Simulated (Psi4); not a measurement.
# CdF2 (SMILES [F][Cd][F]) at HF/def2-TZVPP (core potential, sweep point 4)

Aim: the vertical electron affinity of CdF2 at HF/def2-TZVPP (core potential, sweep point 4), from 2 runs. The job is set up through a Python script.

The calculation is run with Psi4 1.11.

### 1 The molecule

CdF2: 3 atoms, total charge 0, spin state singlet. As SMILES, `[F][Cd][F]`. The shape comes from GFN1-xTB, which is rough for such elements, and wasn't checked as a minimum.

Bond lengths: Cd1–F2 1.843 Å, Cd1–F3 1.842 Å. Angles: F2–Cd1–F3 178.8°.

### 2 A single-point energy at HF/def2-TZVPP (core potential, sweep point 4)

Contents of run.py:

```python
import psi4

psi4.set_memory('1600 MB')
psi4.set_num_threads(1)
psi4.set_output_file('psi4.out', False)

m = psi4.geometry("""
0 1
Cd    -0.011520    -0.006620    -0.000540
F     -0.010940    -0.017380     1.842440
F      0.022460     0.024010    -1.841900
units angstrom
symmetry c1
""")

psi4.set_options(dict(basis='def2-TZVPP', puream=True, scf_type='pk'))

result, w = psi4.energy("scf", molecule=m, return_wfn=True)
print(f'scf energy: {result:.10f} Eh')
```

Run with:

```bash
$ python run.py
```

psi4.out:

```text
[...]
    !!!  WARNING: ECP capability is in beta. Please check occupations closely.  !!!
[...]
  Running in c1 symmetry.
[...]
  Nuclear repulsion =  115.028609430506620
[...]
  Multiplicity = 1
[...]
  Nalpha       = 19
  Nbeta        = 19
[...]
    Number of basis functions: 118
[...]
   @RHF iter   1:  -365.67666872218808   -1.37774e+00   5.79395e-03 ADIIS/DIIS
[...]
   @RHF iter   8:  -365.85140277507173   -1.12981e-07   5.86916e-07 DIIS
[...]
    Orbital Energies [Eh]
    ---------------------
    Doubly Occupied:
       1A    -26.215154     2A    -26.215000     3A     -4.873150
       4A     -3.243775     5A     -3.243774     6A     -3.240252
       7A     -1.499784     8A     -1.484750     9A     -0.817890
      10A     -0.810098    11A     -0.810090    12A     -0.797475
      13A     -0.797474    14A     -0.586376    15A     -0.586364
      16A     -0.583964    17A     -0.555431    18A     -0.555416
      19A     -0.545474
[...]
  @RHF Final Energy:  -365.85140277507173
   => Energetics <=
    Nuclear Repulsion Energy =            115.0286094305066200
    One-Electron Energy =                -806.8366051100765617
    Two-Electron Energy =                 325.9565929044981658
    Total Energy =                       -365.8514027750717332
[...]
 Multipole Moments:
 ------------------------------------------------------------------------------------
     Multipole            Electronic (a.u.)      Nuclear  (a.u.)        Total (a.u.)
 ------------------------------------------------------------------------------------
 L = 1.  Multiply by 2.5417464519 to convert [e a0] to [Debye]
 Dipole X            :          0.3659730           -0.3199634            0.0460096
 Dipole Y            :         -0.0156922            0.0130026           -0.0026896
 Dipole Z            :          0.0000000            0.0000000            0.0000000
 Magnitude           :                                                    0.0460882
[...]
```

The script printed:

```text
scf energy: -365.8514027751 Eh
```

It took 2.8 s on 1 thread of AMD EPYC 9R45 (Zen 5), shared host; peak memory 0.6 GiB.

### 3 The doublet anion

Contents of calc.py:

```python
import psi4

psi4.set_memory(1600000000)
psi4.set_num_threads(1)
psi4.core.set_output_file('run.log', False)

geom = psi4.geometry("""
-1 2
Cd    -0.011520    -0.006620    -0.000540
F     -0.010940    -0.017380     1.842440
F      0.022460     0.024010    -1.841900
symmetry c1
""")

psi4.set_options({
    'basis': 'def2-TZVPP',
    'reference': 'uhf',
    'puream': True,
    'scf_type': 'pk',
    'maxiter': 150,
})

e_tot = psi4.energy('scf')
print(f'scf energy: {e_tot:.10f} Eh')
```

Run with:

```bash
$ python calc.py
```

run.log:

```text
[...]
    !!!  WARNING: ECP capability is in beta. Please check occupations closely.  !!!
[...]
  Running in c1 symmetry.
[...]
  Nuclear repulsion =  115.028609430506620
[...]
  Multiplicity = 2
[...]
  Nalpha       = 20
  Nbeta        = 19
[...]
    Number of basis functions: 118
[...]
   @UHF iter   1:  -365.63290339991755   -1.33397e+00   6.09456e-03 DIIS/ADIIS
[...]
   @UHF iter  13:  -365.82015355220818   -2.93484e-07   3.88277e-07 DIIS
[...]
   @S^2 Observed:                7.541400325E-01
[...]
    Orbital Energies [Eh]
    ---------------------
    Alpha Occupied:
       1A    -25.988311     2A    -25.988141     3A     -4.614852
       4A     -2.985219     5A     -2.984740     6A     -2.984717
       7A     -1.286231     8A     -1.272440     9A     -0.594719
      10A     -0.554208    11A     -0.554177    12A     -0.538179
      13A     -0.538179    14A     -0.390003    15A     -0.365837
      16A     -0.365770    17A     -0.332268    18A     -0.329835
      19A     -0.329830    20A      0.023493
    Alpha Virtual:
      21A      0.221341    22A      0.221448    23A      0.306791
      24A      0.461929    25A      0.537348    26A      0.537373
[...]
  @UHF Final Energy:  -365.82015355220818
   => Energetics <=
    Nuclear Repulsion Energy =            115.0286094305066200
    One-Electron Energy =                -815.9270200858823046
    Two-Electron Energy =                 335.0782571031674593
    Total Energy =                       -365.8201535522081826
  UHF NO Occupations:
  HONO-2 :   18  A 1.9992493
  HONO-1 :   19  A 1.9991986
[...]
 Multipole Moments:
 ------------------------------------------------------------------------------------
     Multipole            Electronic (a.u.)      Nuclear  (a.u.)        Total (a.u.)
 ------------------------------------------------------------------------------------
 L = 1.  Multiply by 2.5417464519 to convert [e a0] to [Debye]
 Dipole X            :          0.0049635           -0.3199634           -0.3149998
 Dipole Y            :         -0.0108963            0.0130026            0.0021064
 Dipole Z            :         -0.0000001            0.0000000           -0.0000001
 Magnitude           :                                                    0.3150069
[...]
```

On the terminal:

```text
scf energy: -365.8201535522 Eh
```

It took 3.6 s on 1 thread of AMD EPYC 9R45 (Zen 5), shared host; peak memory 0.6 GiB.

### 4 Summary of results

Level: HF/def2-TZVPP (core potential, sweep point 4).

| quantity | value |
| --- | --- |
| singlet CdF2: total energy | -365.85140 Eh |
| singlet CdF2: dipole moment | 0.12 D |
| singlet CdF2: HOMO energy | -14.84 eV |
| singlet CdF2: LUMO energy | 1.05 eV |
| singlet CdF2: HOMO–LUMO gap | 15.89 eV |
| doublet anion: total energy | -365.82015 Eh |
| doublet anion: HOMO energy (highest over α and β) | 0.64 eV |
| doublet anion: LUMO energy (lowest over α and β) | 6.02 eV |
| doublet anion: ⟨S²⟩ | 0.754 |
| vertical electron affinity (to the doublet anion) | -0.850 eV |

What this shows: The anion lies 0.85 eV (19.6 kcal/mol) above the neutral: the electron isn't bound at this level, and such a value depends on the basis. Without diffuse functions anions come out too high. Hartree–Fock misses the correlation that binds many anions. The HOMO (doublet anion) lies at positive energy, 0.64 eV: the electron is unbound at this level or held by a compact basis; values depend on the basis.
